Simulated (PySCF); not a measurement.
# FeI5 (-2): ligand-field states

Wanted: ligand-field states for FeI5 (-2).

Computed with PySCF 2.14.0 and routines of our own; the level stands in each step. Atoms count from 0.

## (1) The system as given

6 atoms, charge -2, states of the metal's open shell are computed; geometry from: model geometry, bond lengths from ionic radii.

## (2) Ligand-field states: state-averaged CASSCF in water

Job settings and geometry (Å):

```
{"job": {"kind": "lf", "basis": {"metal": "x2c-TZVPall", "ligand": "x2c-SVPall"}, "nevpt": true, "solvent": "water"}, "charge": -2, "metal": "Fe", "open_shell": "d5"}
Fe     0.000000     0.000000     0.000000
I      0.000000     0.000000     2.645000
I      2.604817     0.000000    -0.459299
I     -2.604817     0.000000    -0.459299
I      0.000000     2.604817    -0.459299
I     -0.000000    -2.604817    -0.459299
```

Method: state-averaged CASSCF of the metal d shell, SC-NEVPT2 on the averaged canonical orbitals, state-interaction spin-orbit coupling.

Started as:

```console
$ OMP_NUM_THREADS=1 python lf_run.py task.json out
```

This one command runs all jobs of the session in turn.

Log:

```text
basis functions 228, electrons 293, active (5e, 5o)
stage 1: DIIS on the effective Fock matrix, level shift 0.30
cycle   1  E = -36821.0932593068  dE = -3.682e+04  max|g| = 3.722e+00
cycle   2  E = -36825.9602769945  dE = -4.867e+00  max|g| = 2.860e+00
cycle   3  E = -36828.0508522707  dE = -2.091e+00  max|g| = 2.510e+00
cycle   4  E = -36830.9142235983  dE = -2.863e+00  max|g| = 8.835e-01
cycle   5  E = -36831.5087679825  dE = -5.945e-01  max|g| = 4.693e-01
cycle   6  E = -36831.7895249311  dE = -2.808e-01  max|g| = 1.392e-01
cycle   7  E = -36831.8349544478  dE = -4.543e-02  max|g| = 1.732e-01
cycle   8  E = -36831.8747676000  dE = -3.981e-02  max|g| = 1.836e-01
cycle   9  E = -36831.9046344489  dE = -2.987e-02  max|g| = 1.585e-01
cycle  10  E = -36831.9383545764  dE = -3.372e-02  max|g| = 1.057e-01
cycle  11  E = -36831.9274549902  dE =  1.090e-02  max|g| = 1.324e-01
cycle  12  E = -36831.8767738850  dE =  5.068e-02  max|g| = 1.360e-01
cycle  13  E = -36831.4889966871  dE =  3.878e-01  max|g| = 5.518e-01
cycle  14  E = -36830.7390500914  dE =  7.499e-01  max|g| = 9.782e-01
cycle  15  E = -36830.2790785734  dE =  4.600e-01  max|g| = 1.173e+00
stage 2: quasi-Newton rotations from the point of smallest gradient
cycle  17  E = -36831.9662487255  dE = -2.789e-02  max|g| = 1.710e-01
cycle  18  E = -36831.9918533873  dE = -2.560e-02  max|g| = 5.179e-02
cycle  19  E = -36831.9958683165  dE = -4.015e-03  max|g| = 9.862e-03
cycle  20  E = -36831.9961019568  dE = -2.336e-04  max|g| = 2.846e-03
cycle  21  E = -36831.9961198480  dE = -1.789e-05  max|g| = 6.443e-04
cycle  22  E = -36831.9961210659  dE = -1.218e-06  max|g| = 4.289e-04
cycle  23  E = -36831.9961211883  dE = -1.224e-07  max|g| = 1.058e-04
cycle  24  E = -36831.9961211998  dE = -1.150e-08  max|g| = 8.524e-05
cycle  25  E = -36831.9961212015  dE = -1.652e-09  max|g| = 2.243e-05
cycle  26  E = -36831.9961212017  dE = -2.037e-10  max|g| = 1.141e-05
cycle  27  E = -36831.9961212017  dE = -2.910e-11  max|g| = 6.874e-06
converged average energy = -36831.9961212017

 mult deg   label        CASSCF/cm-1   NEVPT2/cm-1
   6   1   6A1                 0.0           0.0
   4   1   4A2             21602.0        4250.5
   4   2   4E              23721.8        9708.7
   2   2   2E              35244.1       13922.7
   2   1   2B2             35327.9       14541.7
   4   1   4B1             26200.3       18181.7
   2   1   2A2             35605.5       18751.3
   2   1   2B2             37543.9       20823.8
   2   1   2B1             37703.6       22511.8
   4   2   4E              29315.2       23681.4
   4   1   4A1             27546.0       24029.5
   2   2   2E              38126.9       26217.3
   4   1   4B2             30463.8       26558.1
   4   1   4A1             29352.0       26612.1
   2   2   2E              41572.8       29288.2
   2   1   2A1             39276.5       29465.5
   4   1   4B1             34994.9       29882.4
   2   2   2E              40783.0       29934.2
   4   2   4E              35826.1       30804.3
   4   1   4B2             37718.7       30976.6
   4   1   4A1             36605.5       31918.5
   2   1   2A2             45297.8       34791.7
   2   2   2E              46525.6       35243.2
   4   2   4E              38400.9       35584.5
   2   1   2A1             44664.1       35893.0
   2   1   2A1             41707.2       36249.4
   2   1   2B2             43423.6       37250.9
   2   1   2B1             42310.9       37688.5
   2   1   2B1             48064.1       38088.2
   2   2   2E              47367.0       38328.2
   2   1   2A1             50635.7       39799.6
   2   1   2B1             47810.5       40250.1
   2   1   2A2             51627.3       42593.5
   2   1   2A1             52322.5       43050.7
   2   1   2B2             51534.3       43127.6
   4   1   4A2             43458.3       44204.6
   4   1   4B1             49937.3       44864.0
   2   2   2E              52153.0       45286.6
   2   1   2B1             51285.8       45461.9
   4   2   4E              52557.9       45557.3
   2   2   2E              55655.2       45587.5
   4   1   4B2             51719.5       45814.6
   2   1   2B2             54782.4       48068.3
   2   2   2E              52689.0       48679.9
   4   1   4A2             53472.5       49149.7
   2   2   2E              56284.5       50783.3
   2   1   2A2             55753.3       52000.9
   2   1   2B1             58637.1       52035.2
   2   1   2A1             59591.1       52715.4
   2   1   2A2             59619.9       52927.8
   4   2   4E              55634.3       53938.3
   2   1   2A1             61874.5       54450.6
   2   2   2E              58728.8       54572.2
   2   1   2B2             60811.7       56173.9
   2   2   2E              62253.1       57373.9
   2   1   2B1             61281.5       59329.2
   2   1   2A1             77346.1       61651.5
   2   1   2B2             72523.7       62058.5
   2   1   2A2             61528.5       62296.1
   2   1   2B2             64260.0       62348.2

spin-orbit levels / cm-1
      0.00  x2  6A1 1.00
      2.68  x2  6A1 1.00
      7.99  x2  6A1 1.00
   4265.24  x2  4A2 0.99
   4265.45  x2  4A2 1.00
   9578.31  x2  4E 1.00
   9679.16  x2  4E 1.00
   9769.49  x2  4E 1.00
   9857.38  x2  4E 1.00
  13735.04  x2  2E 0.90 2B2 0.10
  14046.69  x2  2E 1.00
  14667.18  x2  2B2 0.89 2E 0.10
  18187.02  x2  4B1 0.99
  18188.27  x2  4B1 1.00
  18765.15  x2  2A2 1.00
  20847.27  x2  2B2 0.99
  22519.86  x2  2B1 0.99
  23597.32  x2  4E 0.99
  23651.89  x2  4E 0.99
  23715.49  x2  4E 0.98
  23789.70  x2  4E 0.99
  24032.30  x2  4A1 0.99
  24043.34  x2  4A1 0.97
  26179.66  x2  2E 0.98
  26289.99  x2  2E 0.98
  26567.07  x2  4B2 0.99
  26580.57  x2  4B2 0.98
  26625.77  x2  4A1 0.97
  26629.82  x2  4A1 0.98
  29207.89  x2  2E 0.88 2A1 0.08
```

Wall time 91 s (1 thread of Arm Neoverse V1, shared host); peak memory 0.77 GiB.

Warnings kept with the result: strongly covalent, metal-shell active space is small for this complex.

From this job:

```csv
quantity,value
spin-orbit constant ζ,264 cm⁻¹
```

Powder susceptibility:

| T (K) | χT (cm³ K/mol) | μ(eff) |
| --- | --- | --- |
| 2 | 3.848 | 5.55 |
| 5 | 4.221 | 5.81 |
| 10 | 4.331 | 5.88 |
| 20 | 4.367 | 5.91 |
| 30 | 4.375 | 5.92 |
| 50 | 4.379 | 5.92 |
| 75 | 4.380 | 5.92 |
| 100 | 4.380 | 5.92 |
| 150 | 4.381 | 5.92 |
| 200 | 4.381 | 5.92 |
| 250 | 4.381 | 5.92 |
| 300 | 4.381 | 5.92 |

## (3) Ligand-field states: state-averaged CASSCF (apical angle at 90°) in water

Job settings and geometry (Å):

```
{"job": {"kind": "lf", "basis": {"metal": "x2c-TZVPall", "ligand": "x2c-SVPall"}, "nevpt": true, "solvent": "water", "reuse": true}, "charge": -2, "metal": "Fe", "open_shell": "d5"}
Fe     0.000000     0.000000     0.000000
I      0.000000     0.000000     2.645000
I      2.645000     0.000000     0.000000
I     -2.645000     0.000000     0.000000
I      0.000000     2.645000     0.000000
I     -0.000000    -2.645000     0.000000
```

Level: state-averaged CASSCF of the metal d shell, SC-NEVPT2 on the averaged canonical orbitals, state-interaction spin-orbit coupling.

Log:

```text
basis functions 228, electrons 293, active (5e, 5o)
start from the orbitals of the previous structure
stage 1: DIIS on the effective Fock matrix, level shift 0.30
cycle   1  E = -36827.0839916153  dE = -3.683e+04  max|g| = 3.540e+00
cycle   2  E = -36831.1741817177  dE = -4.090e+00  max|g| = 7.245e-01
cycle   3  E = -36831.7860134179  dE = -6.118e-01  max|g| = 2.643e-01
cycle   4  E = -36831.0098997115  dE =  7.761e-01  max|g| = 8.606e-01
cycle   5  E = -36830.9477326469  dE =  6.217e-02  max|g| = 7.285e-01
cycle   6  E = -36830.0077382561  dE =  9.400e-01  max|g| = 1.300e+00
cycle   7  E = -36829.3365640030  dE =  6.712e-01  max|g| = 1.691e+00
cycle   8  E = -36828.9285306201  dE =  4.080e-01  max|g| = 1.882e+00
cycle   9  E = -36829.0293757898  dE = -1.008e-01  max|g| = 1.836e+00
cycle  10  E = -36829.3419643047  dE = -3.126e-01  max|g| = 1.671e+00
cycle  11  E = -36829.7478349590  dE = -4.059e-01  max|g| = 1.428e+00
cycle  12  E = -36830.0346918193  dE = -2.869e-01  max|g| = 1.363e+00
cycle  13  E = -36830.3401986950  dE = -3.055e-01  max|g| = 1.136e+00
cycle  14  E = -36831.4290551755  dE = -1.089e+00  max|g| = 4.925e-01
cycle  15  E = -36831.7033944627  dE = -2.743e-01  max|g| = 1.984e-01
stage 2: quasi-Newton rotations from the point of smallest gradient
cycle  17  E = -36831.7540362620  dE = -5.064e-02  max|g| = 4.039e-01
cycle  18  E = -36831.9202827080  dE = -1.662e-01  max|g| = 1.440e-01
cycle  20  E = -36831.9455773264  dE = -2.529e-02  max|g| = 1.118e-01
cycle  21  E = -36831.9601628594  dE = -1.459e-02  max|g| = 9.301e-02
cycle  22  E = -36831.9684520313  dE = -8.289e-03  max|g| = 2.202e-02
cycle  23  E = -36831.9690817213  dE = -6.297e-04  max|g| = 1.440e-02
cycle  24  E = -36831.9692736866  dE = -1.920e-04  max|g| = 2.072e-03
cycle  25  E = -36831.9692979806  dE = -2.429e-05  max|g| = 7.366e-04
cycle  26  E = -36831.9693020326  dE = -4.052e-06  max|g| = 5.406e-04
cycle  27  E = -36831.9693024653  dE = -4.327e-07  max|g| = 1.135e-04
cycle  28  E = -36831.9693025271  dE = -6.177e-08  max|g| = 3.714e-05
cycle  29  E = -36831.9693025351  dE = -8.004e-09  max|g| = 1.572e-05
cycle  30  E = -36831.9693025361  dE = -9.895e-10  max|g| = 5.098e-06
converged average energy = -36831.9693025361

 mult deg   label        CASSCF/cm-1   NEVPT2/cm-1
   6   1   6A1                 0.0           0.0
   4   1   4A2             21130.6        4031.1
   2   1   2B2             34499.4        6552.7
   4   2   4E              23089.0        7519.8
   2   2   2E              34427.4        8870.6
   2   1   2A2             34790.3       18172.5
   4   2   4E              28478.3       19254.7
   4   1   4B1             25858.0       19477.6
   2   1   2B2             37327.1       21067.0
   2   1   2B1             37297.9       21995.0
   2   2   2E              37268.4       22475.0
   4   1   4A1             27321.7       23887.7
   4   1   4B2             30237.6       24761.6
   4   1   4A1             28679.9       25705.0
   2   2   2E              40025.9       27552.8
   4   2   4E              35606.2       29506.6
   4   1   4B2             37428.4       29586.7
   2   1   2A1             39063.6       30125.9
   4   1   4B1             35182.3       30434.2
   2   2   2E              41811.6       31532.4
   4   1   4A1             36185.8       31555.8
   2   2   2E              45639.9       32220.6
   2   1   2A1             41175.9       34694.6
   2   1   2B1             41826.4       34869.4
   2   1   2A1             44532.5       35518.1
   2   2   2E              47015.5       36036.4
   2   1   2A2             45288.3       36150.9
   2   1   2B1             46763.0       36270.2
   2   1   2B2             43372.4       37257.5
   2   1   2A1             50002.5       38924.7
   4   2   4E              39709.0       39198.1
   2   1   2B1             47924.0       39939.4
   2   1   2A2             51028.1       40238.7
   4   1   4B1             47685.9       41123.0
   2   1   2B2             50959.9       41331.0
   2   1   2A1             51960.3       42282.4
   2   2   2E              54614.8       43297.7
   2   2   2E              51082.3       44200.3
   4   1   4A2             43559.2       44431.0
   2   1   2B1             51463.0       45149.8
   4   2   4E              52884.5       46273.6
   2   1   2B2             54598.8       46326.8
   4   1   4B2             51385.5       46366.8
   4   1   4A2             53823.3       49194.1
   2   1   2A1             58800.6       50002.7
   2   2   2E              53583.6       50100.4
   2   1   2A2             55594.9       51611.0
   2   2   2E              57864.1       52647.1
   2   2   2E              57160.9       53064.5
   2   1   2A2             59488.5       53104.2
   2   1   2A1             61823.6       54907.4
   2   1   2B2             60382.4       55687.8
   4   2   4E              56782.6       55881.7
   2   1   2B1             60138.7       56752.6
   2   2   2E              62708.8       57794.3
   2   1   2B1             61106.7       57913.5
   2   1   2A1             76618.1       58847.3
   2   1   2A2             60998.0       60975.0
   2   1   2B2             72445.7       62217.5
   2   1   2A1             73552.0       62671.9

spin-orbit levels / cm-1
      0.00  x2  6A1 1.00
      1.46  x2  6A1 1.00
      4.34  x2  6A1 1.00
   4034.27  x2  4A2 0.99
   4036.13  x2  4A2 0.99
   6453.29  x2  2B2 0.92 4E 0.06
   7414.42  x2  4E 1.00
   7498.41  x2  4E 0.99
   7593.15  x2  4E 0.99
   7722.43  x2  4E 0.94 2B2 0.05
   8840.50  x2  2E 0.97
   9000.34  x2  2E 0.99
  18181.34  x2  2A2 1.00
  19138.53  x2  4E 0.98
  19205.58  x2  4E 0.95 4B1 0.05
  19277.27  x2  4E 0.90 4B1 0.10
  19380.36  x2  4E 1.00
  19492.31  x2  4B1 0.92 4E 0.06
  19495.36  x2  4B1 0.90 4E 0.10
  21098.04  x2  2B2 0.97
  22008.04  x2  2B1 0.98
  22410.44  x2  2E 0.97
  22603.93  x2  2E 0.99
  23895.88  x2  4A1 0.99
  23898.30  x2  4A1 1.00
  24766.72  x2  4B2 1.00
  24785.85  x2  4B2 0.99
  25709.74  x2  4A1 1.00
  25719.88  x2  4A1 1.00
  27570.30  x2  2E 0.99
```

Wall time 88 s (1 thread of Arm Neoverse V1, shared host); peak memory 0.79 GiB.

Warnings kept with the result: strongly covalent, metal-shell active space is small for this complex.

Key values:

```
             quantity     value
spin-orbit constant ζ  268 cm⁻¹
```

Powder susceptibility:

| T (K) | χT (cm³ K/mol) | μ(eff) |
| --- | --- | --- |
| 2 | 4.130 | 5.75 |
| 20 | 4.376 | 5.92 |
| 100 | 4.380 | 5.92 |
| 300 | 4.381 | 5.92 |

## (4) Ligand-field states: state-averaged CASSCF (apical angle at 95°) in water

Job settings and geometry (Å):

```
{"job": {"kind": "lf", "basis": {"metal": "x2c-TZVPall", "ligand": "x2c-SVPall"}, "nevpt": true, "solvent": "water", "reuse": true}, "charge": -2, "metal": "Fe", "open_shell": "d5"}
Fe     0.000000     0.000000     0.000000
I      0.000000     0.000000     2.645000
I      2.634935     0.000000    -0.230527
I     -2.634935     0.000000    -0.230527
I      0.000000     2.634935    -0.230527
I     -0.000000    -2.634935    -0.230527
```

With the program's defaults for keys left out, this is: state-averaged CASSCF of the metal d shell, SC-NEVPT2 on the averaged canonical orbitals, state-interaction spin-orbit coupling.

Log:

```text
basis functions 228, electrons 293, active (5e, 5o)
start from the orbitals of the previous structure
stage 1: DIIS on the effective Fock matrix, level shift 0.30
cycle   1  E = -36829.9249582242  dE = -3.683e+04  max|g| = 2.622e+00
cycle   2  E = -36831.6494872005  dE = -1.725e+00  max|g| = 5.470e-01
cycle   3  E = -36831.8480523443  dE = -1.986e-01  max|g| = 3.275e-01
cycle   4  E = -36831.0622113201  dE =  7.858e-01  max|g| = 7.242e-01
cycle   5  E = -36830.0038792309  dE =  1.058e+00  max|g| = 1.254e+00
cycle   6  E = -36829.2409376760  dE =  7.629e-01  max|g| = 1.600e+00
cycle   7  E = -36827.8172632009  dE =  1.424e+00  max|g| = 2.015e+00
cycle   8  E = -36827.0594256617  dE =  7.578e-01  max|g| = 2.234e+00
cycle   9  E = -36826.6699249036  dE =  3.895e-01  max|g| = 2.489e+00
cycle  10  E = -36826.7460057751  dE = -7.608e-02  max|g| = 2.500e+00
cycle  11  E = -36826.6888202398  dE =  5.719e-02  max|g| = 2.512e+00
cycle  12  E = -36826.6858903689  dE =  2.930e-03  max|g| = 2.507e+00
cycle  13  E = -36826.5875241752  dE =  9.837e-02  max|g| = 2.545e+00
cycle  14  E = -36827.2302865099  dE = -6.428e-01  max|g| = 2.359e+00
cycle  15  E = -36830.9020462873  dE = -3.672e+00  max|g| = 7.390e-01
stage 2: quasi-Newton rotations from the point of smallest gradient
cycle  17  E = -36831.8941308362  dE = -4.608e-02  max|g| = 2.517e-01
cycle  18  E = -36831.9729015663  dE = -7.877e-02  max|g| = 1.224e-01
cycle  20  E = -36831.9837039648  dE = -1.080e-02  max|g| = 4.051e-02
cycle  21  E = -36831.9877649037  dE = -4.061e-03  max|g| = 1.796e-02
cycle  22  E = -36831.9881796747  dE = -4.148e-04  max|g| = 5.042e-03
cycle  23  E = -36831.9882512095  dE = -7.153e-05  max|g| = 1.198e-03
cycle  24  E = -36831.9882552800  dE = -4.070e-06  max|g| = 5.392e-04
cycle  25  E = -36831.9882557670  dE = -4.871e-07  max|g| = 1.045e-04
cycle  26  E = -36831.9882558049  dE = -3.790e-08  max|g| = 4.542e-05
cycle  27  E = -36831.9882558107  dE = -5.784e-09  max|g| = 1.481e-05
cycle  28  E = -36831.9882558116  dE = -8.295e-10  max|g| = 5.216e-06
converged average energy = -36831.9882558116

 mult deg   label        CASSCF/cm-1   NEVPT2/cm-1
   6   1   6A1                 0.0           0.0
   4   1   4A2             21350.6        4257.0
   4   2   4E              23374.2        8612.5
   2   1   2B2             34803.9       10620.9
   2   2   2E              34785.1       11514.6
   2   1   2A2             35229.7       18628.7
   4   1   4B1             26017.9       18810.0
   2   1   2B2             37457.8       21086.8
   4   2   4E              28926.4       21627.7
   2   1   2B1             37530.8       22432.5
   4   1   4A1             27479.2       24016.4
   2   2   2E              37719.2       24610.6
   4   1   4B2             30410.7       25901.1
   4   1   4A1             29111.7       26283.0
   2   2   2E              40434.3       29036.4
   2   1   2A1             39200.9       29777.0
   4   2   4E              35762.0       30193.3
   4   1   4B1             35148.3       30252.9
   2   2   2E              41709.4       30315.1
   4   1   4B2             37646.0       30449.1
   4   1   4A1             36450.8       31794.4
   2   2   2E              46106.6       33860.7
   2   1   2A2             45323.5       35539.9
   2   1   2A1             41518.2       35691.5
   2   1   2A1             44649.3       35774.8
   2   1   2B1             42135.1       36605.5
   2   2   2E              47228.7       37330.2
   2   1   2B2             43464.6       37399.4
   4   2   4E              39084.1       37489.4
   2   1   2B1             47318.7       37729.3
   2   1   2A1             50365.7       39385.4
   2   1   2B1             47984.0       39466.3
   2   1   2A2             51438.0       41657.1
   2   1   2B2             51338.3       42448.2
   2   1   2A1             52216.6       42832.8
   4   1   4B1             49005.9       43261.5
   4   1   4A2             43577.0       44394.5
   2   2   2E              55223.8       44516.1
   2   2   2E              51728.8       45032.3
   2   1   2B1             51474.8       45465.7
   4   2   4E              52793.0       45972.4
   4   1   4B2             51539.7       46013.3
   2   1   2B2             54763.8       47493.7
   4   1   4A2             53736.4       49251.4
   2   2   2E              53167.8       49475.1
   2   1   2A1             59302.1       51392.2
   2   1   2A2             55797.0       52070.0
   2   2   2E              56783.6       52175.9
   2   1   2A2             59619.2       53051.2
   2   2   2E              58341.5       53490.3
   2   1   2B1             59478.1       54548.4
   2   1   2A1             61937.0       55017.2
   4   2   4E              56399.0       55175.2
   2   1   2B2             60699.0       55968.6
   2   2   2E              62646.5       57775.6
   2   1   2B1             61324.1       58894.1
   2   1   2A1             77097.5       60418.4
   2   1   2A2             61373.1       61795.1
   2   1   2B2             72571.5       62251.4
   2   1   2A1             73967.8       62789.2

spin-orbit levels / cm-1
      0.00  x2  6A1 1.00
      1.93  x2  6A1 1.00
      5.74  x2  6A1 1.00
   4266.00  x2  4A2 0.99
   4266.30  x2  4A2 1.00
   8492.83  x2  4E 1.00
   8587.24  x2  4E 1.00
   8657.65  x2  4E 0.98
   8737.49  x2  4E 0.99
  10579.03  x2  2B2 0.87 2E 0.10
  11528.61  x2  2E 0.89 2B2 0.10
  11642.02  x2  2E 1.00
  18639.08  x2  2A2 1.00
  18810.42  x2  4B1 0.99
  18812.25  x2  4B1 1.00
  21082.99  x2  2B2 0.93 4E 0.06
  21535.42  x2  4E 0.96 2B2 0.03
  21607.50  x2  4E 0.97
  21669.66  x2  4E 1.00
  21747.45  x2  4E 1.00
  22455.34  x2  2B1 0.98
  23999.15  x2  4A1 0.97 2E 0.03
  24020.17  x2  4A1 0.99
  24576.71  x2  2E 0.96 4A1 0.03
  24718.09  x2  2E 0.99
  25907.80  x2  4B2 1.00
  25923.67  x2  4B2 1.00
  26289.80  x2  4A1 1.00
  26297.86  x2  4A1 1.00
  29026.00  x2  2E 0.98
```

It took 83 s on 1 thread of Arm Neoverse V1, shared host; peak memory 0.81 GiB.

Warnings kept with the result: strongly covalent, metal-shell active space is small for this complex.

Key values:

```
             quantity     value
spin-orbit constant ζ  265 cm⁻¹
```

Powder susceptibility:

```
T (K)  χT (cm³ K/mol)  μ(eff)
    2           4.020    5.67
   20           4.374    5.91
  100           4.381    5.92
  300           4.381    5.92
```

(Part 1 of 2 ends here.)
